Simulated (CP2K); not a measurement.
**InCl3 (SMILES [Cl][In]([Cl])[Cl]): a chain of runs**

We compute energy and forces (singlet InCl3, BLYP/TZVP-MOLOPT-PBE-GTH), then energy and gradient (doublet [InCl3]+, UBLYP/TZVP-MOLOPT-PBE-GTH), then energy and gradient (singlet InCl3, BLYP/TZVP-MOLOPT-PBE-GTH), then energy and forces (doublet [InCl3]+, UBLYP/TZVP-MOLOPT-PBE-GTH), then energy and gradient (singlet InCl3, BLYP/TZVP-MOLOPT-PBE-GTH), then energy and gradient (doublet [InCl3]+, UBLYP/TZVP-MOLOPT-PBE-GTH) of Cl3In. The setting varied is the vacuum round the molecule. 

Program for the calculation: CP2K 2026.2.

6 further runs of the same task are left out: 1 that didn't finish, 5 set aside as unsound or not needed.

**1. Starting point**

InCl3 has 4 atoms, charge 0, and is taken as a singlet. As SMILES, `[Cl][In]([Cl])[Cl]`. Geometry: relaxed at PBE0-D4/def2-TZVP.

Bond lengths: Cl1–In2 2.293 Å, In2–Cl3 2.293 Å, In2–Cl4 2.293 Å. Angles: Cl1–In2–Cl3 120.0°, Cl1–In2–Cl4 120.0°, Cl3–In2–Cl4 120.0°.

**2. Energy and gradient at BLYP/TZVP-MOLOPT-PBE-GTH (core potential) (run 1)**

Contents of molecule.inp:

```
&GLOBAL
  PROJECT_NAME molecule
  RUN_TYPE ENERGY_FORCE
  PRINT_LEVEL MEDIUM
&END

&FORCE_EVAL
  METHOD QUICKSTEP
  &DFT
    BASIS_SET_FILE_NAME BASIS_MOLOPT_UZH
    POTENTIAL_FILE_NAME POTENTIAL_UZH
    &QS
      METHOD GPW
      EPS_DEFAULT 1.0E-10
    &END
    &MGRID
      CUTOFF 400
      REL_CUTOFF 50
      NGRIDS 4
    &END
    # isolated system
    &POISSON
      PERIODIC NONE
      POISSON_SOLVER WAVELET
    &END
    &SCF
      SCF_GUESS ATOMIC
      EPS_SCF 1.0E-06
      MAX_SCF 50
      &OT
        MINIMIZER DIIS
        PRECONDITIONER FULL_ALL
      &END
      &OUTER_SCF
        EPS_SCF 1.0E-06
        MAX_SCF 10
      &END
    &END
    &XC
      &XC_FUNCTIONAL BLYP
      &END
    &END
    &PRINT
      &MOMENTS
        PERIODIC F
        REFERENCE COM
        MAX_MOMENT 1
      &END
      &MO_CUBES
        NLUMO 3
        NHOMO -1
        WRITE_CUBE F
      &END
      &HIRSHFELD OFF
      &END
    &END
  &END
  &SUBSYS
    # box in angstrom
    &CELL
      ABC 9.8 9.8 9.8
      PERIODIC NONE
    &END
    &COORD
      SCALED T
      Cl   0.46685204   0.58213776   0.69524490
      In   0.48902551   0.52741327   0.46882653
      Cl   0.59121939   0.32635204   0.40658163
      Cl   0.40878061   0.67364796   0.30475510
    &END
    &KIND Cl
      BASIS_SET TZVP-MOLOPT-PBE-GTH-q7
      POTENTIAL GTH-PBE-q7
    &END
    &KIND In
      BASIS_SET TZVP-MOLOPT-PBE-GTH-q13
      POTENTIAL GTH-PBE-q13
    &END
  &END
  # extra output
  &PRINT
    &FORCES ON
    &END
  &END
&END
```

Started as:

```
$ OMP_NUM_THREADS=2 cp2k.psmp -i molecule.inp -o molecule.out
```

Log, shortened:

```text
CP2K| version string:                                       CP2K version 2026.2
[...]
 GLOBAL| Method name                                                        CP2K
[...]
 GLOBAL| Run type                                                   ENERGY_FORCE
[...]
 DFT| Spin restricted Kohn-Sham (RKS) calculation                            RKS
 DFT| Multiplicity                                                             1
[...]
 DFT| Charge                                                                   0
[...]
 FUNCTIONAL| BECKE88:
 FUNCTIONAL| LYP:
 QS| Method:                                                                 GPW
[...]
 QS| Density cutoff [a.u.]:                                                200.0
[...]
 QS| Relative density cutoff [a.u.]:                                        25.0
[...]
                             - Atoms:                                          4
[...]
                             - Spherical basis functions:                     85
[...]
 Number of electrons:                                                         34
[...]
     1 OT DIIS     0.15E+00    1.3     0.14297113       -99.8875551691 -9.99E+01
[...]
     7 OT DIIS     0.15E+00    0.8     0.00000038      -101.2120885767 -2.16E-10
  *** SCF run converged in     7 steps ***
[...]
  Overlap energy of the core charge distribution:               0.00000000632834
  Self energy of the core charge distribution:               -191.06728933546503
  Core Hamiltonian energy:                                     51.44082107017314
  Hartree energy:                                              54.44933257767058
  Exchange-correlation energy:                                -16.03495289544528
  Total energy:                                              -101.21208857673824
[...]
                     Mulliken Population Analysis
 #  Atom  Element  Kind  Atomic population                           Net charge
       1     Cl       1          7.287846                             -0.287846
       2     In       2         12.136290                              0.863710
       3     Cl       1          7.287880                             -0.287880
       4     Cl       1          7.287984                             -0.287984
 # Total charge                             34.000000                  0.000000
[...]
  Dipole moment [Debye]
    X=  0.2828738E-02 Y=  0.9397355E-03 Z= -0.1896292E-02  Total=      0.0035328
[...]
 HOMO - LUMO gap [eV] :    4.142362
 ENERGY| Total FORCE_EVAL ( QS ) energy [hartree]           -101.212088576750446
 FORCES| Atomic forces [hartree/bohr]
 FORCES|   Atom     x               y               z               |f|
 FORCES|      1 -1.64861688E-03  4.11828095E-03  1.68569903E-02   1.74309007E-02
 FORCES|      2  6.20866783E-04 -6.44164444E-04 -6.25951527E-04   1.09189684E-03
 FORCES|      3  7.65220037E-03 -1.50209088E-02 -4.59540758E-03   1.74728831E-02
 FORCES|      4 -5.99316580E-03  1.09356222E-02 -1.22497066E-02   1.74803084E-02
 FORCES| Sum     6.31284478E-04 -6.11170156E-04 -6.14075402E-04
 FORCES| Total atomic force                                       1.07197838E-03
[...]
```

Run time: 50 s. Hardware: 2 threads of Intel Xeon Platinum 8488C (Sapphire Rapids), shared host; peak memory 0.8 GiB.

**3. The doublet cation: energy and gradient at UBLYP/TZVP-MOLOPT-PBE-GTH (core potential) (run 2)**

Contents of mol.inp:

```
&global
    project_name mol
    run_type ENERGY_FORCE
    print_level MEDIUM
&end global

&force_eval
    method QS
    &dft
        basis_set_file_name BASIS_MOLOPT_UZH
        potential_file_name POTENTIAL_UZH
        charge 1
        multiplicity 2
        lsd T
        &qs
            method GPW
            eps_default 1.0E-10
        &end qs
        &mgrid
            cutoff 400
            rel_cutoff 50
            ngrids 4
        &end mgrid
        &poisson
            periodic NONE
            poisson_solver WAVELET
        &end poisson
        &scf
            scf_guess ATOMIC
            eps_scf 1.0E-06
            max_scf 30
            &ot ON
                minimizer DIIS
                preconditioner FULL_ALL
            &end ot
            &outer_scf
                eps_scf 1.0E-06
                max_scf 5
            &end outer_scf
        &end scf
        &xc
            &xc_functional BLYP
            &end xc_functional
        &end xc
        &print
            &moments
                periodic F
                reference COM
                max_moment 1
            &end moments
            &mo_cubes
                nlumo 5
                nhomo -1
                write_cube F
            &end mo_cubes
            &hirshfeld OFF
            &end hirshfeld
        &end print
    &end dft
    &subsys
        &cell
            abc [angstrom] 9.8 9.8 9.8
            periodic NONE
        &end cell
        &coord
            SCALED T
            Cl   0.46685204   0.58213776   0.69524490
            In   0.48902551   0.52741327   0.46882653
            Cl   0.59121939   0.32635204   0.40658163
            Cl   0.40878061   0.67364796   0.30475510
        &end coord
        &kind Cl
            basis_set TZVP-MOLOPT-PBE-GTH-q7
            potential GTH-PBE-q7
        &end kind
        &kind In
            basis_set TZVP-MOLOPT-PBE-GTH-q13
            potential GTH-PBE-q13
        &end kind
    &end subsys
    &print
        &forces ON
        &end forces
    &end print
&end force_eval
```

Started as:

```
$ OMP_NUM_THREADS=2 cp2k.psmp -i mol.inp > mol.out 2>&1
```

Log:

```text
CP2K| version string:                                       CP2K version 2026.2
 CP2K| Input file name                                                   mol.inp

 GLOBAL| Basis set file name                                    BASIS_MOLOPT_UZH
 GLOBAL| Potential file name                                       POTENTIAL_UZH
 GLOBAL| Coordinate file name                                      __STD_INPUT__
 GLOBAL| Method name                                                        CP2K
 GLOBAL| Project name                                                        mol
 GLOBAL| Run type                                                   ENERGY_FORCE
 GLOBAL| FFT library                                                       FFTW3
 GLOBAL| Diagonalization library                                       ScaLAPACK
 GLOBAL| Global print level                                               MEDIUM
 GLOBAL| Total number of message passing processes                             1
 GLOBAL| Number of threads for this process                                    2
 GLOBAL| CPU model name                          Intel(R) Xeon(R) Platinum 8488C

 CELL| Volume [angstrom^3]:                                           941.192000
 CELL| Vector a [angstrom]:       9.800     0.000     0.000   |a| =     9.800000
 CELL| Vector b [angstrom]:       0.000     9.800     0.000   |b| =     9.800000
 CELL| Vector c [angstrom]:       0.000     0.000     9.800   |c| =     9.800000
 CELL| Angle (b,c), alpha [degree]:                                    90.000000
 CELL| Angle (a,c), beta  [degree]:                                    90.000000
 CELL| Angle (a,b), gamma [degree]:                                    90.000000
 CELL| Numerically orthorhombic:                                             YES
 CELL| Periodicity                                                          NONE

 GENERATE|  Preliminary Number of Bonds generated:                             0
 GENERATE|  Achieved consistency in connectivity generation.

 DFT| Spin unrestricted (spin-polarized) Kohn-Sham calculation               UKS
 DFT| Multiplicity                                                             2
 DFT| Number of spin states                                                    2
 DFT| Charge                                                                   1
 DFT| Self-interaction correction (SIC)                                       NO
 DFT| Cutoffs: density                                              1.000000E-10
 DFT|          gradient                                             1.000000E-10
 DFT|          tau                                                  1.000000E-10
 DFT|          cutoff_smoothing_range                               0.000000E+00
 DFT| XC density smoothing                                                  NONE
 DFT| XC derivatives                                                          PW

 FUNCTIONAL| BECKE88:
 FUNCTIONAL| LYP:

 QS| Method:                                                                 GPW
 QS| Density plane wave grid type                        NON-SPHERICAL FULLSPACE
 QS| Number of grid levels:                                                    4
 QS| Density cutoff [a.u.]:                                                200.0
 QS| Multi grid cutoff [a.u.]: 1) grid level                               200.0
 QS|                           2) grid level                                66.7
 QS|                           3) grid level                                22.2
 QS|                           4) grid level                                 7.4
 QS| Grid level progression factor:                                          3.0
 QS| Relative density cutoff [a.u.]:                                        25.0
 QS| Interaction thresholds: eps_pgf_orb:                                1.0E-05
 QS|                         eps_filter_matrix:                          0.0E+00
 QS|                         eps_core_charge:                            1.0E-12
 QS|                         eps_rho_gspace:                             1.0E-10
 QS|                         eps_rho_rspace:                             1.0E-10
 QS|                         eps_gvg_rspace:                             1.0E-05
 QS|                         eps_ppl:                                    1.0E-02
 QS|                         eps_ppnl:                                   1.0E-07

 ATOMIC KIND INFORMATION

  1. Atomic kind: Cl                                    Number of atoms:       3

     Orbital Basis Set                                    TZVP-MOLOPT-PBE-GTH-q7

       Number of orbital shell sets:                                           1
       Number of orbital shells:                                               7
       Number of primitive Cartesian functions:                                4
       Number of Cartesian basis functions:                                   18
       Number of spherical basis functions:                                   17
       Norm type:                                                              2

       Atomic covalent radius [Angstrom]:                                  0.990

       Atomic van der Waals radius [Angstrom]:                             1.750

     GTH Potential information for                                    GTH-PBE-q7
       Gaussian exponent of the core charge distribution:               2.972287
       Electronic configuration (s p d ...):                       2   5   0   0

  2. Atomic kind: In                                    Number of atoms:       1

     Orbital Basis Set                                   TZVP-MOLOPT-PBE-GTH-q13

[... 120 lines left out ...]
  Step     Update method      Time    Convergence         Total energy    Change
[... 16 lines left out ...]
  Core Hamiltonian energy:                                     51.19916999123543
  Hartree energy:                                              54.77023765202613
  Exchange-correlation energy:                                -15.72117360361136
[... 1 line left out ...]
  Total energy:                                              -100.81905528948647
[... 1 line left out ...]
  outer SCF iter =    1 RMS gradient =   0.53E-04 energy =       -100.8190552895
[... 12 lines left out ...]
  Step     Update method      Time    Convergence         Total energy    Change
[... 16 lines left out ...]
  Core Hamiltonian energy:                                     51.20054711670211
  Hartree energy:                                              54.76885553997092
  Exchange-correlation energy:                                -15.72129207408108
[... 1 line left out ...]
  Total energy:                                              -100.81917874654474
[... 1 line left out ...]
  outer SCF iter =    2 RMS gradient =   0.10E-03 energy =       -100.8191787465
[... 12 lines left out ...]
  Step     Update method      Time    Convergence         Total energy    Change
[... 16 lines left out ...]
  Core Hamiltonian energy:                                     51.20227363602152
  Hartree energy:                                              54.76706906449449
  Exchange-correlation energy:                                -15.72141657144769
[... 1 line left out ...]
  Total energy:                                              -100.81936320006838

  outer SCF iter =    3 RMS gradient =   0.14E-03 energy =       -100.8193632001

  ----------------------------------- OT ---------------------------------------
  Minimizer      : DIIS                : direct inversion
                                         in the iterative subspace
                                         using   7 DIIS vectors
                                         safer DIIS on
  Preconditioner : FULL_ALL            : diagonalization, state selective
  Precond_solver : DEFAULT
  stepsize       :    0.15000000                  energy_gap     :    0.08000000
  eps_taylor     :   0.10000E-15                  max_taylor     :             4
  ----------------------------------- OT ---------------------------------------

  Step     Update method      Time    Convergence         Total energy    Change
  ------------------------------------------------------------------------------
     1 OT DIIS     0.15E+00    2.7     0.00014163      -100.8193715031 -8.30E-06
     2 OT SD       0.15E+00    1.4     0.00014319      -100.8193799897 -8.49E-06
     3 OT SD       0.15E+00    1.3     0.00014478      -100.8193886645 -8.67E-06
[... 26 lines of this table left out ...]
    30 OT SD       0.15E+00    1.4     0.00019512      -100.8197133314 -1.58E-05

  Leaving inner SCF loop after reaching    30 steps.

  Electronic density on regular grids:        -32.9999999999        0.0000000001
  Core density on regular grids:               33.9999999969       -0.0000000031
  Total charge density on r-space grids:        0.9999999970
  Total charge density g-space grids:           0.9999999970

  Overlap energy of the core charge distribution:               0.00000000632834
  Self energy of the core charge distribution:               -191.06728933546503
  Core Hamiltonian energy:                                     51.20431435181476
  Hartree energy:                                              54.76476197209395
  Exchange-correlation energy:                                -15.72150032621139

  Total energy:                                              -100.81971333143937

  outer SCF iter =    4 RMS gradient =   0.20E-03 energy =       -100.8197133314

  ----------------------------------- OT ---------------------------------------
  Minimizer      : DIIS                : direct inversion
                                         in the iterative subspace
                                         using   7 DIIS vectors
                                         safer DIIS on
  Preconditioner : FULL_ALL            : diagonalization, state selective
  Precond_solver : DEFAULT
  stepsize       :    0.15000000                  energy_gap     :    0.08000000
  eps_taylor     :   0.10000E-15                  max_taylor     :             4
  ----------------------------------- OT ---------------------------------------

  Step     Update method      Time    Convergence         Total energy    Change
  ------------------------------------------------------------------------------
     1 OT DIIS     0.15E+00    2.7     0.00019718      -100.8197294350 -1.61E-05
     2 OT SD       0.15E+00    1.3     0.00019924      -100.8197458793 -1.64E-05
     3 OT SD       0.15E+00    1.3     0.00020129      -100.8197626673 -1.68E-05
[... 26 lines of this table left out ...]
    30 OT SD       0.15E+00    1.4     0.00024924      -100.8203490335 -2.59E-05

  Leaving inner SCF loop after reaching    30 steps.

  Electronic density on regular grids:        -32.9999999990        0.0000000010
  Core density on regular grids:               33.9999999969       -0.0000000031
  Total charge density on r-space grids:        0.9999999979
  Total charge density g-space grids:           0.9999999979

  Overlap energy of the core charge distribution:               0.00000000632834
  Self energy of the core charge distribution:               -191.06728933546503
  Core Hamiltonian energy:                                     51.20611119254418
  Hartree energy:                                              54.76225094016615
  Exchange-correlation energy:                                -15.72142183708413

  Total energy:                                              -100.82034903351048

  outer SCF iter =    5 RMS gradient =   0.25E-03 energy =       -100.8203490335

  ----------------------------------- OT ---------------------------------------
  Minimizer      : DIIS                : direct inversion
                                         in the iterative subspace
                                         using   7 DIIS vectors
                                         safer DIIS on
  Preconditioner : FULL_ALL            : diagonalization, state selective
  Precond_solver : DEFAULT
  stepsize       :    0.15000000                  energy_gap     :    0.08000000
  eps_taylor     :   0.10000E-15                  max_taylor     :             4
  ----------------------------------- OT ---------------------------------------

  Step     Update method      Time    Convergence         Total energy    Change
  ------------------------------------------------------------------------------
     1 OT DIIS     0.15E+00    2.8     0.00025043      -100.8203752324 -2.62E-05
     2 OT SD       0.15E+00    1.4     0.00025152      -100.8204016679 -2.64E-05
     3 OT SD       0.15E+00    1.4     0.00025254      -100.8204283331 -2.67E-05
[... 26 lines of this table left out ...]
    30 OT SD       0.15E+00    1.5     0.00025510      -100.8201756592 -2.93E-05

  Leaving inner SCF loop after reaching    30 steps.

  Electronic density on regular grids:        -33.0000001071       -0.0000001071
  Core density on regular grids:               33.9999999969       -0.0000000031
  Total charge density on r-space grids:        0.9999998898
  Total charge density g-space grids:           0.9999998898

  Overlap energy of the core charge distribution:               0.00000000632834
  Self energy of the core charge distribution:               -191.06728933546503
  Core Hamiltonian energy:                                     51.20601832231286
  Hartree energy:                                              54.76260273367478
  Exchange-correlation energy:                                -15.72150738608650

  Total energy:                                              -100.82017565923553

  outer SCF iter =    6 RMS gradient =   0.26E-03 energy =       -100.8201756592
  outer SCF loop FAILED to converge after    6 iterations or  180 steps

 *******************************************************************************
 *   ___                                                                       *
 *  /   \                                                                      *
 * [ABORT]                                                                     *
 *  \___/     SCF run NOT converged. To continue the calculation regardless,   *
 *    |             please set the keyword IGNORE_CONVERGENCE_FAILURE.         *
 *  O/|                                                                        *
 * /| |                                                                        *
 * / \                                                            qs_scf.F:702 *
 *******************************************************************************

 ===== Routine Calling Stack =====

            4 scf_env_do_scf
            3 qs_energies
            2 qs_forces
            1 CP2K
```

Wall time 4.2 min (2 threads of Intel Xeon Platinum 8488C (Sapphire Rapids), shared host); peak memory 1 GiB.

No converged result was reached.

[end of part 1 of 2]
